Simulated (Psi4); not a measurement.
# TaF5 (SMILES F[Ta](F)(F)(F)F): TPSS/def2-SVP (core potential)

What is the energy change on altering one bond length of TaF5 at TPSS/def2-SVP (core potential)? 

The calculation is run with Psi4 1.11.

6 further runs of the same task are left out: 6 that didn't finish.

### Step 1. The molecule

The species is TaF5 (6 atoms), meant as a singlet with charge 0. As SMILES, `F[Ta](F)(F)(F)F`. The shape is that of a PBE0-D4/def2-TZVP optimisation.

Bond lengths: F1–Ta2 1.876 Å, Ta2–F3 1.846 Å, Ta2–F4 1.846 Å, Ta2–F5 1.876 Å, Ta2–F6 1.846 Å. Angles: F1–Ta2–F3 90.0°, F1–Ta2–F4 90.0°, F1–Ta2–F5 180.0°, F1–Ta2–F6 90.0°, F3–Ta2–F4 120.0°, F3–Ta2–F5 90.0°, F3–Ta2–F6 120.0°, F4–Ta2–F5 90.0°, F4–Ta2–F6 120.0°, F5–Ta2–F6 90.0°.

### Step 2. Energy and gradient at TPSS/def2-SVP (core potential)

Input file calc.dat:

```
memory 2200 MB

molecule m {
  0 1
  F     -1.030170    -1.289830     0.890600
  Ta     0.000080    -0.000050     0.000020
  F      1.542230    -0.861760     0.535750
  F     -0.806180    -0.458120    -1.596180
  F      1.030090     1.290020    -0.890420
  F     -0.736030     1.319740     1.060250
  symmetry c1
}

set basis def2-SVP
set puream true
set e_convergence 1e-09
set d_convergence 1e-08
set scf_type pk
set dft_radial_points 99
set dft_spherical_points 590

e, wfn = gradient("tpss", return_wfn=True)
```

Launch:

```sh
$ psi4 calc.dat calc.out -n 1
```

calc.out:

```text
[...]
    !!!  WARNING: ECP capability is in beta. Please check occupations closely.  !!!
[...]
  Running in c1 symmetry.
[...]
  Nuclear repulsion =  316.003001731711834
[...]
  Multiplicity = 1
[...]
  Nalpha       = 29
  Nbeta        = 29
[...]
    Number of basis functions: 102
[...]
   @RKS iter   1:  -555.74441387822060   -6.40849e-01   1.12298e-02 DIIS/ADIIS
[...]
   @RKS iter  13:  -556.23799903790905   -3.52429e-12   8.34180e-09 DIIS
[...]
    Orbital Energies [Eh]
    ---------------------
    Doubly Occupied:
       1A    -24.461581     2A    -24.461567     3A    -24.461548
       4A    -24.431376     5A    -24.431220     6A     -2.764011
       7A     -1.551514     8A     -1.551513     9A     -1.544954
      10A     -1.120658    11A     -1.093863    12A     -1.093590
      13A     -1.093575    14A     -1.055139    15A     -0.480263
      16A     -0.472733    17A     -0.472727    18A     -0.462126
      19A     -0.462120    20A     -0.454572    21A     -0.412736
      22A     -0.412733    23A     -0.412594    24A     -0.412159
      25A     -0.384618    26A     -0.384616    27A     -0.378763
      28A     -0.374207    29A     -0.374192
[...]
  @RKS Final Energy:  -556.23799903790905
   => Energetics <=
    Nuclear Repulsion Energy =            316.0030017317118336
    One-Electron Energy =               -1421.1473571699161766
    Two-Electron Energy =                 608.0545026663825183
    DFT Exchange-Correlation Energy =     -59.1481462660870676
    Empirical Dispersion Energy =           0.0000000000000000
    VV10 Nonlocal Energy =                  0.0000000000000000
    Total Energy =                       -556.2379990379090486
[...]
 Multipole Moments:
 ------------------------------------------------------------------------------------
     Multipole            Electronic (a.u.)      Nuclear  (a.u.)        Total (a.u.)
 ------------------------------------------------------------------------------------
 L = 1.  Multiply by 2.5417464519 to convert [e a0] to [Debye]
 Dipole X            :          0.0046651           -0.0043522            0.0003129
 Dipole Y            :         -0.0030682            0.0028384           -0.0002298
 Dipole Z            :          0.0009809           -0.0009461            0.0000348
 Magnitude           :                                                    0.0003898
[...]
  -Total Gradient:
     Atom            X                  Y                   Z
    ------   -----------------  -----------------  -----------------
       1        0.008065030268     0.010104743256    -0.006969666655
       2        0.000014889525    -0.000010462184     0.000003510646
       3       -0.013744006678     0.007621795705    -0.004858571329
       4        0.007147753248     0.004085489241     0.014186147913
       5       -0.008067780528    -0.010096871322     0.006976421816
       6        0.006643553330    -0.011712366434    -0.009280154865
[...]
```


### Step 3. The distorted shape, same level

Input file f5ta.inp:

```
memory 2200 MB

molecule system {
  0 1
  F     -0.72786014    -1.74492964     4.09607775
  Ta     1.21903020     0.69240132     2.41312546
  F      4.13327134    -0.93599458     3.42550844
  F     -1.52345941    -0.86572133    -3.01634305
  F      3.16546700     3.13028030     0.73043773
  F     -0.17201610     3.18644296     4.41666979
  units au
  symmetry c1
  no_reorient
  no_com
}

set basis def2-SVP
set puream true
set e_convergence 1e-09
set d_convergence 1e-08
set scf_type pk
set dft_radial_points 99
set dft_spherical_points 590

result, w = gradient("tpss", return_wfn=True)
oeprop(w, "LOWDIN_CHARGES", "MAYER_INDICES", "MULLIKEN_CHARGES", title="TPSS")
```

Launch:

```sh
$ psi4 -n 1 f5ta.inp f5ta.out
```

f5ta.out:

```text
[...]
    !!!  WARNING: ECP capability is in beta. Please check occupations closely.  !!!
[...]
  Running in c1 symmetry.
[...]
  Nuclear repulsion =  283.073367901548465
[...]
  Multiplicity = 1
[...]
  Nalpha       = 29
  Nbeta        = 29
[...]
    Number of basis functions: 102
[...]
   @RKS iter   1:  -555.31221000620792   -4.39318e-01   1.24209e-02 ADIIS/DIIS
[...]
   @RKS iter  22:  -556.03954186490364   -4.77485e-12   4.25589e-09 DIIS
[...]
  @RKS Final Energy:  -556.03954186490364
   => Energetics <=
    Nuclear Repulsion Energy =            283.0733679015484654
    One-Electron Energy =               -1354.8612462444248195
    Two-Electron Energy =                 574.7296983223178586
    DFT Exchange-Correlation Energy =     -58.9813618443451233
    Empirical Dispersion Energy =           0.0000000000000000
    VV10 Nonlocal Energy =                  0.0000000000000000
    Total Energy =                       -556.0395418649036401
[...]
 Multipole Moments:
 ------------------------------------------------------------------------------------
     Multipole            Electronic (a.u.)      Nuclear  (a.u.)        Total (a.u.)
 ------------------------------------------------------------------------------------
 L = 1.  Multiply by 2.5417464519 to convert [e a0] to [Debye]
 Dipole X            :        -58.9676906           59.7260168            0.7583262
 Dipole Y            :        -33.5014427           33.9319165            0.4304739
 Dipole Z            :       -116.7410043          118.2417869            1.5007826
 Magnitude           :                                                    1.7357174
[...]
  -Total Gradient:
     Atom            X                  Y                   Z
    ------   -----------------  -----------------  -----------------
       1        0.005076464020     0.003947186725     0.005659267417
       2        0.014803596859     0.008397370090     0.029289815220
       3       -0.002228422560     0.000668753510    -0.001609094440
       4       -0.019913932107    -0.011312787501    -0.039423162779
       5        0.001984042227     0.000074679336     0.008332491668
       6        0.000305729284    -0.001759644657    -0.002194965545
[...]
  Mulliken Charges: (a.u.)
   Center  Symbol    Alpha    Beta     Spin     Total
       1     F     4.63647  4.63647  0.00000 -0.27294
       2    TA     5.81315  5.81315  0.00000  1.37370
       3     F     4.61238  4.61238  0.00000 -0.22475
       4     F     4.68916  4.68916  0.00000 -0.37832
       5     F     4.63647  4.63647  0.00000 -0.27294
       6     F     4.61237  4.61237  0.00000 -0.22475
   Total alpha = 29.00000, Total beta = 29.00000, Total charge =  0.00000
  Lowdin Charges: (a.u.)
   Center  Symbol    Alpha    Beta     Spin     Total
[...]
```


### Step 4. Summary of results

At TPSS/def2-SVP (core potential):

```
                                                          quantity          value
                                         first shape: total energy  -556.23800 Eh
                                        first shape: dipole moment         0.00 D
                                          first shape: HOMO energy      -10.18 eV
                                          first shape: LUMO energy       -3.17 eV
                                        first shape: HOMO–LUMO gap        7.02 eV
                             first shape: largest force on an atom     0.846 eV/Å
                                     distorted shape: total energy  -556.03954 Eh
                                    distorted shape: dipole moment         4.41 D
                                      distorted shape: HOMO energy       -6.20 eV
                                      distorted shape: LUMO energy       -5.67 eV
                                    distorted shape: HOMO–LUMO gap        0.53 eV
                         distorted shape: largest force on an atom     2.344 eV/Å
energy change with the Ta2–F4 bond stretched from 1.846 to 3.323 Å       5.400 eV
```

One bond (distorted shape) is far stretched, which a spin-restricted single reference describes badly; a broken-symmetry solution may lie lower. With the Ta2–F4 bond stretched from 1.846 to 3.323 Å the energy rises by 5.40 eV (521 kJ/mol). The first shape isn't relaxed at this level, so the change isn't measured from a minimum. A restricted reference can't describe the breaking bond well at this length. The largest force (first shape) is 0.85 eV/Å: the shape isn't a stationary point for this species at this level.

Of two timed runs behind this (inputs of 6 atoms), the shorter took 1.8 min of wall time and the longer 2.6 min, on one thread of Intel Xeon Platinum 8259CL (Skylake/Cascade Lake). The hosts were shared with other jobs.
